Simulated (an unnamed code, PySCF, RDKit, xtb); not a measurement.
# Isomers of C2H7BO2, a sample narrowed down, part 2 of 2

Which of a sample of isomers of C2H7BO2 is the most stable in the gas at 298.15 K, and what are its properties? The sample is small against all isomers, and the most stable one of this formula need not be in it. One structure proposed beforehand is put among the starts (marked given), to see whether the search confirms or beats it.

xtb, the unnamed code and PySCF; isolated molecules.

### Step 12. c792a at CCSD(T)/def2-SVP

File input.yaml:

```yaml
basis:
  gaussian: {orbitals: def2-SVP}
crystal:
  periodic: [false, false, false]
  atoms:
    - symbol: C
      position_ang: [-0.479221, 1.404329, 0.520743]
    - symbol: C
      position_ang: [0.892917, 1.011396, -0.008942]
    - symbol: B
      position_ang: [1.090567, -0.514047, -0.345249]
    - symbol: O
      position_ang: [0.049176, -1.376822, -0.147442]
    - symbol: O
      position_ang: [2.308462, -0.911553, -0.825213]
    - symbol: H
      position_ang: [-0.720108, 0.864907, 1.449757]
    - symbol: H
      position_ang: [-1.273406, 1.157577, -0.200688]
    - symbol: H
      position_ang: [-0.547176, 2.482479, 0.734695]
    - symbol: H
      position_ang: [1.140564, 1.582137, -0.922589]
    - symbol: H
      position_ang: [1.686781, 1.293469, 0.706659]
    - symbol: H
      position_ang: [0.228247, -2.295098, -0.370034]
    - symbol: H
      position_ang: [2.387278, -1.850299, -1.017619]
correlation: {method: ccsd_t, frozen_orbitals: {O: 1, H: 0, C: 1, B: 1}}
```

Launch:

```
$ dft run input.yaml --threads 2 --pin off --max-ram 4350MiB --events-out events.jsonl --progress --plain --runs-dir runs
```

Output, shortened:

```text
Warning: RAYON_NUM_THREADS=2 ignored (pool sized by the plan → 2); use --threads N
Functional definition: HF
  name "HF"
[...]
1057 factors; integrals over basis functions are off by at most 1.3e-3 eV
[...]
mean field -6915.83596648 eV, -254.1522840461 hartree, gradient 8.1e-7 eV, S^2 0.000000; 0 other end points of the search recorded, 0 dependent functions left out
5 core orbitals not correlated: weight in the atoms' cores, before any rotation towards them, 1.000 or more for the frozen orbitals, at most 0.000 for the correlated occupied ones
reference -6915.83596648 eV, -254.1522840461 hartree; 15, 15 occupied and 85, 85 virtual orbitals, 1057 factors
second order -20.24582357 eV of doubles, -0.00000000 eV of singles
cycle   1  -20.89930087 eV  change   -6.5e-1 eV  update   9.3e-2
[...]
cycle   8  -21.47420736 eV  change    3.3e-5 eV  update   2.7e-5
perturbative correction -0.54293785 eV, -0.0199525978 hartree
Total energy: -6937.85311168 eV, -254.9613992087 hartree
```

Wall time 7.5 s (2 threads of Arm Neoverse V2, shared host).

### Step 13. The ranking

Energies in kcal/mol from c792b; G adds the thermal terms to the CCSD(T)/def2-SVP + MP2/def2-TZVPP - MP2/def2-SVP energy. The columns left of the relaxed level are at the tight-binding geometries.

| label | SMILES | spin | GFN2-xTB | HF/STO-3G | r2SCAN-D4/def2-SVP | PBE0-D3(BJ)/def2-SVP | HF/def2-SVP | MP2/def2-SVP | CCSD(T)/def2-SVP + MP2/def2-TZVPP - MP2/def2-SVP | G | share at equilibrium | T1 |
| --- | --- | --- | --- | --- | --- | --- | --- | --- | --- | --- | --- | --- |
| c792b | CCB(O)O | singlet | 0.0 | 0.0 | 0.0 | 0.0 | 0.0 | 0.0 | 0.0 | 0.0 | 98.3 % | 0.011 |
| c792a | CCB(O)O | singlet | 2.3 | 3.5 | 4.0 | 3.5 | 2.9 | 3.2 | 3.0 | 2.4 | 1.7 % | 0.011 |
| c984a | COB(C)O | singlet | 5.6 | 2.9 | 12.4 | 12.4 | 10.7 | 13.8 | 12.6 | 11.5 | < 0.1 % | 0.012 |

Lowest found: c792b, `CCB(O)O`, a singlet of point group Cs. Bond lengths: C1–C2 1.524 Å, C2–B3 1.581 Å, B3–O4 1.360 Å, B3–O5 1.368 Å, C1–H6 1.101 Å, C1–H7 1.104 Å, C1–H8 1.104 Å, C2–H9 1.104 Å, C2–H10 1.104 Å, O4–H11 0.964 Å, O5–H12 0.962 Å. Some angles: C1–C2–B3 115.9°, C2–B3–O4 118.8°, C2–B3–O5 123.5°, O4–B3–O5 117.7°, C1–C2–H9 110.6°, C1–C2–H10 110.6°, B3–C2–H9 107.3°, B3–C2–H10 107.3°, C2–C1–H6 112.5°, C2–C1–H7 111.8°.

```xyz
12

C    -0.3781   -1.0372    1.1578
C     0.8161   -0.4136    0.4460
B     0.7319    1.1442    0.1905
O     1.7661    1.7625   -0.4405
O    -0.3318    1.9154    0.5709
H    -0.2600   -2.1216    1.3062
H    -0.5331   -0.5986    2.1586
H    -1.3128   -0.8985    0.5878
H     0.9826   -0.8986   -0.5322
H     1.7473   -0.6045    1.0085
H     1.6001    2.7068   -0.5384
H    -1.0191    1.4054    1.0091
```

### Step 14. Density, orbitals and dipole (PBE0/def2-TZVPD)

File input.yaml:

```yaml
crystal:
  periodic: [false, false, false]
  atoms:
    - symbol: C
      position_ang: [-0.378099, -1.037210, 1.157848]
    - symbol: C
      position_ang: [0.816146, -0.413626, 0.446046]
    - symbol: B
      position_ang: [0.731861, 1.144237, 0.190502]
    - symbol: O
      position_ang: [1.766123, 1.762472, -0.440495]
    - symbol: O
      position_ang: [-0.331757, 1.915366, 0.570857]
    - symbol: H
      position_ang: [-0.259963, -2.121581, 1.306180]
    - symbol: H
      position_ang: [-0.533091, -0.598631, 2.158612]
    - symbol: H
      position_ang: [-1.312803, -0.898468, 0.587770]
    - symbol: H
      position_ang: [0.982575, -0.898601, -0.532186]
    - symbol: H
      position_ang: [1.747311, -0.604532, 1.008467]
    - symbol: H
      position_ang: [1.600117, 2.706752, -0.538424]
    - symbol: H
      position_ang: [-1.019118, 1.405447, 1.009124]
basis:
  gaussian: {orbitals: def2-TZVPD}
magnetization: {spin_polarized: false}
hamiltonian: {xc: {name: PBE0}}
output: {forces: true, orbitals: {seedname: orbitals}}
```

Launch:

```
$ dft run input.yaml --threads 2 --pin off --max-ram 4350MiB --events-out events.jsonl --progress --plain --runs-dir runs
```

Output, shortened:

```text
Warning: RAYON_NUM_THREADS=2 ignored (pool sized by the plan → 2); use --threads N
[... 2 set-up lines as earlier in the session ...]
[...]
1238 factors; their error is unknown
[...]
mean field -6956.75369230 eV, -255.6559827349 hartree, gradient 3.3e-5 eV, S^2 0.000000; 0 other end points of the search recorded, 0 dependent functions left out
[...]
reference -6956.75373721 eV, -255.6559843853 hartree; 20, 20 occupied and 234, 234 virtual orbitals, 1238 factors
[...]
Atom 7 at    -1.312803    -0.898468     0.587770 Å, force     0.234310    -0.030488     0.130568 eV/Å
Atom 8 at     0.982575    -0.898601    -0.532186 Å, force    -0.049686     0.078469     0.237349 eV/Å
Atom 9 at     1.747311    -0.604532     1.008467 Å, force    -0.225893     0.010730    -0.117594 eV/Å
Atom 10 at     1.600117     2.706752    -0.538424 Å, force     0.065945    -0.074589    -0.018468 eV/Å
Atom 11 at    -1.019118     1.405447     1.009124 Å, force     0.051155     0.071654    -0.039033 eV/Å
Dipole moment:    -0.235162    -0.081627     0.132212 e Å
```

It took 6.3 s on 2 threads of Arm Neoverse V2, shared host.

### Step 15. Frequencies after a tight-binding relaxation (GFN2-xTB)

File start.xyz:

```xyz
12
c792b
C     -0.378099    -1.037210     1.157848
C      0.816146    -0.413626     0.446046
B      0.731861     1.144237     0.190502
O      1.766123     1.762472    -0.440495
O     -0.331757     1.915366     0.570857
H     -0.259963    -2.121581     1.306180
H     -0.533091    -0.598631     2.158612
H     -1.312803    -0.898468     0.587770
H      0.982575    -0.898601    -0.532186
H      1.747311    -0.604532     1.008467
H      1.600117     2.706752    -0.538424
H     -1.019118     1.405447     1.009124
```

Launch:

```
$ xtb start.xyz --gfn 2 --ohess tight
```

Output, shortened:

```text
[...]
         ::                     SUMMARY                     ::
         :::::::::::::::::::::::::::::::::::::::::::::::::::::
         :: total energy             -17.298116366780 Eh    ::
         :: gradient norm              0.000093941827 Eh/a0 ::
         :: HOMO-LUMO gap              6.998679338519 eV    ::
         ::.................................................::
         :: SCC energy               -17.468213576798 Eh    ::
         :: -> isotropic ES            0.077933982678 Eh    ::
         :: -> anisotropic ES          0.002251088868 Eh    ::
         :: -> anisotropic XC          0.002718250369 Eh    ::
         :: -> dispersion             -0.005131782638 Eh    ::
         :: repulsion energy           0.170097210017 Eh    ::
         :: add. restraining           0.000000000000 Eh    ::
         :: total charge              -0.000000000000 e     ::
         :::::::::::::::::::::::::::::::::::::::::::::::::::::
[...]
          | TOTAL ENERGY              -17.298116366780 Eh   |
          | TOTAL ENTHALPY            -17.193464751541 Eh   |
          | TOTAL FREE ENERGY         -17.230373481006 Eh   |
          | GRADIENT NORM               0.000093955165 Eh/α |
[...]
```

### Step 16. Electronic excitations (TD-PBE0/def2-SVPD)

An in-house driver calls PySCF's response routines at TD-PBE0/def2-SVPD; it has no typed input.

Output:

```text
coarse grid: 9776 points
cycle   1  E = -255.2046691133  dE =  4.496e-01  |g| = 8.203e-01  |ddm| = 4.354e+00
cycle   2  E = -255.0811835150  dE =  1.235e-01  |g| = 1.160e+00  |ddm| = 1.700e+00
cycle   3  E = -255.3372680936  dE = -2.561e-01  |g| = 7.828e-02  |ddm| = 9.550e-01
cycle   4  E = -255.3384356905  dE = -1.168e-03  |g| = 3.177e-02  |ddm| = 1.091e-01
cycle   5  E = -255.3386908016  dE = -2.551e-04  |g| = 4.565e-03  |ddm| = 3.682e-02
cycle   6  E = -255.3386954895  dE = -4.688e-06  |g| = 8.120e-04  |ddm| = 7.643e-03
final grid: 93648 points
cycle   7  E = -255.3844093219  dE = -3.981e-05  |g| = 8.230e-03  |ddm| = 9.577e-02
cycle   8  E = -255.3843973085  dE =  1.201e-05  |g| = 1.128e-02  |ddm| = 1.829e-02
cycle   9  E = -255.3844246513  dE = -2.734e-05  |g| = 7.436e-04  |ddm| = 9.693e-03
cycle  10  E = -255.3844247610  dE = -1.097e-07  |g| = 2.033e-04  |ddm| = 9.447e-04
cycle  11  E = -255.3844247700  dE = -8.993e-09  |g| = 3.739e-05  |ddm| = 2.852e-04
cycle  12  E = -255.3844247703  dE = -3.203e-10  |g| = 9.891e-06  |ddm| = 8.024e-05
converged SCF energy = -255.3844247703

Static polarisability (au): isotropic 47.628, principal 39.714 48.429 54.742

Singlet excitations
state   eV       nm        f      main configurations
  1   7.6996    161.0   0.01402   H->L 0.98
  2   8.0330    154.3   0.00019   H-1->L 0.94
  3   8.5382    145.2   0.00229   H->L+2 0.93
  4   8.6359    143.6   0.00950   H-2->L 0.90
  5   8.6458    143.4   0.06217   H->L+1 0.97
  6   8.8562    140.0   0.01393   H-1->L+1 0.87
  7   9.0228    137.4   0.01523   H->L+3 0.93
  8   9.3167    133.1   0.00004   H-3->L 0.58, H-4->L 0.20, H-1->L+2 0.12

Triplet excitations (Tamm-Dancoff, eV): 7.5444 7.7672 7.8392
```

The roots found:

| excited state | energy (eV) | strength |
| --- | --- | --- |
| 1 | 7.700 | 0.0140 |
| 2 | 8.033 | 0.0002 |
| 3 | 8.538 | 0.0023 |
| 4 | 8.636 | 0.0095 |
| 5 | 8.646 | 0.0622 |
| 6 | 8.856 | 0.0139 |
| 7 | 9.023 | 0.0152 |
| 8 | 9.317 | 0.0000 |

### Step 17. NMR shieldings (GIAO PBE0/pcSseg-1)

An in-house driver calls PySCF's response routines at GIAO PBE0/pcSseg-1; it has no typed input.

Output:

```text
coarse grid: 9776 points
cycle   1  E = -255.3402213881  dE =  4.920e-01  |g| = 8.634e-01  |ddm| = 2.817e+00
cycle   2  E = -255.2383862812  dE =  1.018e-01  |g| = 1.163e+00  |ddm| = 1.277e+00
cycle   3  E = -255.4780309003  dE = -2.396e-01  |g| = 7.620e-02  |ddm| = 7.604e-01
cycle   4  E = -255.4791307229  dE = -1.100e-03  |g| = 2.985e-02  |ddm| = 7.308e-02
cycle   5  E = -255.4793438221  dE = -2.131e-04  |g| = 5.050e-03  |ddm| = 2.440e-02
cycle   6  E = -255.4793493477  dE = -5.526e-06  |g| = 1.040e-03  |ddm| = 4.463e-03
final grid: 93648 points
cycle   7  E = -255.5256984923  dE = -3.439e-05  |g| = 8.816e-03  |ddm| = 2.213e-02
cycle   8  E = -255.5256859393  dE =  1.255e-05  |g| = 1.194e-02  |ddm| = 1.333e-02
cycle   9  E = -255.5257151268  dE = -2.919e-05  |g| = 7.215e-04  |ddm| = 7.586e-03
cycle  10  E = -255.5257152213  dE = -9.448e-08  |g| = 1.918e-04  |ddm| = 5.473e-04
cycle  11  E = -255.5257152291  dE = -7.776e-09  |g| = 3.112e-05  |ddm| = 1.483e-04
cycle  12  E = -255.5257152293  dE = -2.001e-10  |g| = 9.265e-06  |ddm| = 3.002e-05
converged SCF energy = -255.5257152293

GIAO shielding tensors (ppm)
atom      isotropic    diamagn.    paramagn.     s11        s22        s33       span
  0 C      175.429     248.892     -73.463    168.737    170.872    186.677     17.940
  1 C      177.879     253.056     -75.177    169.476    175.369    188.792     19.315
  2 B       68.781     194.094    -125.312     47.597     66.709     92.038     44.442
  3 O      218.819     385.137    -166.318    114.884    264.915    276.657    161.773
  4 O      210.139     390.101    -179.962     82.608    255.301    292.509    209.901
  5 H       30.060      29.148       0.913     25.195     27.678     37.308     12.114
  6 H       30.647      30.367       0.279     26.702     28.622     36.616      9.914
  7 H       30.647      31.835      -1.189     26.702     28.623     36.615      9.913
  8 H       30.447      32.114      -1.667     25.481     29.417     36.443     10.961
  9 H       30.447      30.405       0.042     25.481     29.418     36.442     10.961
 10 H       27.547      29.559      -2.012     21.679     23.570     37.392     15.712
 11 H       27.075      33.280      -6.206     19.883     26.713     34.629     14.746
```

Isotropic shieldings, averaged over atoms that the bond graph makes equivalent (absolute, not shifts):

| atoms | shielding (ppm) |
| --- | --- |
| C1 | 175.4 |
| C2 | 177.9 |
| B3 | 68.8 |
| O4, O5 | 214.5 |
| H6, H7, H8 | 30.45 |
| H9, H10 | 30.45 |
| H11, H12 | 27.31 |

### Step 18. The cation at the same geometry (PBE0/def2-TZVPD)

File input.yaml:

```yaml
crystal:
  periodic: [false, false, false]
  atoms:
    - {symbol: C, position_ang: [-0.378099, -1.037210, 1.157848]}
    - {symbol: C, position_ang: [0.816146, -0.413626, 0.446046]}
    - {symbol: B, position_ang: [0.731861, 1.144237, 0.190502]}
    - {symbol: O, position_ang: [1.766123, 1.762472, -0.440495]}
    - {symbol: O, position_ang: [-0.331757, 1.915366, 0.570857]}
    - {symbol: H, position_ang: [-0.259963, -2.121581, 1.306180]}
    - {symbol: H, position_ang: [-0.533091, -0.598631, 2.158612]}
    - {symbol: H, position_ang: [-1.312803, -0.898468, 0.587770]}
    - {symbol: H, position_ang: [0.982575, -0.898601, -0.532186]}
    - {symbol: H, position_ang: [1.747311, -0.604532, 1.008467]}
    - {symbol: H, position_ang: [1.600117, 2.706752, -0.538424]}
    - {symbol: H, position_ang: [-1.019118, 1.405447, 1.009124]}
basis:
  gaussian:
    orbitals: def2-TZVPD
total_charge: 1
magnetization:
  spin_polarized: true
  initial_magnetization: 1
hamiltonian:
  xc: {name: PBE0}
```

Launch:

```
$ dft run input.yaml --threads 2 --pin off --max-ram 4350MiB --events-out events.jsonl --progress --plain --runs-dir runs
```

Output, shortened:

```text
Warning: RAYON_NUM_THREADS=2 ignored (pool sized by the plan → 2); use --threads N
[... 2 set-up lines as earlier in the session ...]
[...]
1238 factors; their error is unknown
[...]
mean field -6945.80287307 eV, -255.2535475510 hartree, gradient 8.3e-6 eV, S^2 0.753599; 5 other end points of the search recorded, 0 dependent functions left out
reference -6945.80291290 eV, -255.2535490147 hartree; 20, 19 occupied and 234, 235 virtual orbitals, 1238 factors
Total energy: -6945.80291290 eV, -255.2535490147 hartree
```

It took 26 s on 2 threads of Arm Neoverse V2, shared host; peak memory 1 GiB.

Difference from the parent: 10.95 eV.

### Step 19. The anion at the same geometry (PBE0/def2-TZVPD)

input.yaml: that of step 18 with these lines changed.

```diff
@@ -18,3 +18,3 @@
     orbitals: def2-TZVPD
-total_charge: 1
+total_charge: -1
 magnetization:
@@ -23,2 +23,4 @@
 hamiltonian:
-  xc: {name: PBE0}
+  xc: pbe0
+scf:
+  lower_state_search: "off"
```

Launch:

```
$ dft run input.yaml --threads 2 --pin off --max-ram 4350MiB --events-out events.jsonl --progress --plain --runs-dir runs
```

Output, shortened:

```text
Warning: RAYON_NUM_THREADS=2 ignored (pool sized by the plan → 2); use --threads N
[... 2 set-up lines as earlier in the session ...]
[...]
1238 factors; their error is unknown
[...]
a density is far from that of the atoms, so the factors are made again for it
1764 factors; integrals over basis functions are off by at most 9.3e-4 eV
[...]
mean field -6956.00819312 eV, -255.6285861454 hartree, gradient 1.5e-6 eV, S^2 0.750116; 0 other end points of the search recorded, 0 dependent functions left out
reference -6956.00823038 eV, -255.6285875147 hartree; 21, 20 occupied and 233, 234 virtual orbitals, 1764 factors
Total energy: -6956.00823038 eV, -255.6285875147 hartree
Checks for a lower state left out: stability, starts, cluster_reference, orbital_swaps, neighbouring_geometries, increment
```

Wall time 12 s (2 threads of Arm Neoverse V2, shared host); peak memory 0.81 GiB.

Parent less the species with the added electron: -0.75 eV. The extra electron isn't bound at this geometry, so the number measures the basis, not the molecule.

### Step 20. The triplet at the same geometry (PBE0/def2-TZVPD)

input.yaml: that of step 19 with these lines changed.

```diff
@@ -16,11 +16,4 @@
 basis:
-  gaussian:
-    orbitals: def2-TZVPD
-total_charge: -1
-magnetization:
-  spin_polarized: true
-  initial_magnetization: 1
-hamiltonian:
-  xc: pbe0
-scf:
-  lower_state_search: "off"
+  gaussian: {orbitals: def2-TZVPD}
+magnetization: {spin_polarized: true, initial_magnetization: 2}
+hamiltonian: {xc: pbe0}
```

Launch:

```
$ dft run input.yaml --threads 2 --pin off --max-ram 4350MiB --events-out events.jsonl --progress --plain --runs-dir runs
```

Output, shortened:

```text
Warning: RAYON_NUM_THREADS=2 ignored (pool sized by the plan → 2); use --threads N
[... 2 set-up lines as earlier in the session ...]
[...]
1238 factors; their error is unknown
[...]
mean field -6949.20503274 eV, -255.3785746128 hartree, gradient 6.8e-6 eV, S^2 2.003797; 8 other end points of the search recorded, 0 dependent functions left out
reference -6949.20507488 eV, -255.3785761616 hartree; 21, 19 occupied and 233, 235 virtual orbitals, 1238 factors
Total energy: -6949.20507488 eV, -255.3785761616 hartree
```

Run time: 44 s. Hardware: 2 threads of Arm Neoverse V2, shared host; peak memory 1.1 GiB.

It lies 7.55 eV above the singlet.

### Step 21. What came out

The summary covers parts 1 to 2.

```
                                                       quantity                                                                     value
                                         lowest structure found                                                      CCB(O)O, singlet, Cs
                                                  next finalist                                CCB(O)O, singlet, 2.4 kcal/mol higher in G
                      share at equilibrium, among the finalists                                                                    98.3 %
                                                         funnel  57 starts, 49 minima at GFN2-xTB, 11 screening runs, 5 relaxed, 3 ranked
harmonic wavenumbers, lowest and highest (PBE0-D3(BJ)/def2-SVP)                                                          43 and 3921 cm⁻¹
                            rotational constants, same geometry                                               0.2943, 0.1157, 0.0857 cm⁻¹
                                dipole moment (PBE0/def2-TZVPD)                                                                    1.35 D
                                  HOMO energy (PBE0/def2-TZVPD)                                                                  -8.73 eV
                                  LUMO energy (PBE0/def2-TZVPD)                                                                  -0.10 eV
                                HOMO–LUMO gap (PBE0/def2-TZVPD)                                                                   8.63 eV
                          lowest excitation (TD-PBE0/def2-SVPD)                                                       7.70 eV (f = 0.014)
                   strongest of the states computed, same level                                                       8.65 eV (f = 0.062)
            lowest triplet excitation, same level, Tamm-Dancoff                                                                   7.54 eV
                                     vertical ionisation energy                                                                  10.95 eV
                                     vertical electron affinity                        -0.75 eV (unbound: the value depends on the basis)
                                  vertical triplet less singlet                                                                  +7.55 eV
```

What this shows: The search ends on `CCB(O)O`. The next finalist is drawn with the same bonds. HF/STO-3G, r2SCAN-D4/def2-SVP, PBE0-D3(BJ)/def2-SVP, HF/def2-SVP and MP2/def2-SVP already put its bonding pattern lowest among the structures in one piece; GFN2-xTB favours the singlet CCOBO (c205a, not a finalist). The search beats the structure proposed beforehand. Lowest found is not proven lowest: the search is finite, and each finalist counts with one conformer. Only 20 drawn patterns were tried, so whole families of isomers are missing, and the result ranks this sample alone. The lowest isomer need not be the one that is made and kept in a bottle, which depends on barriers.
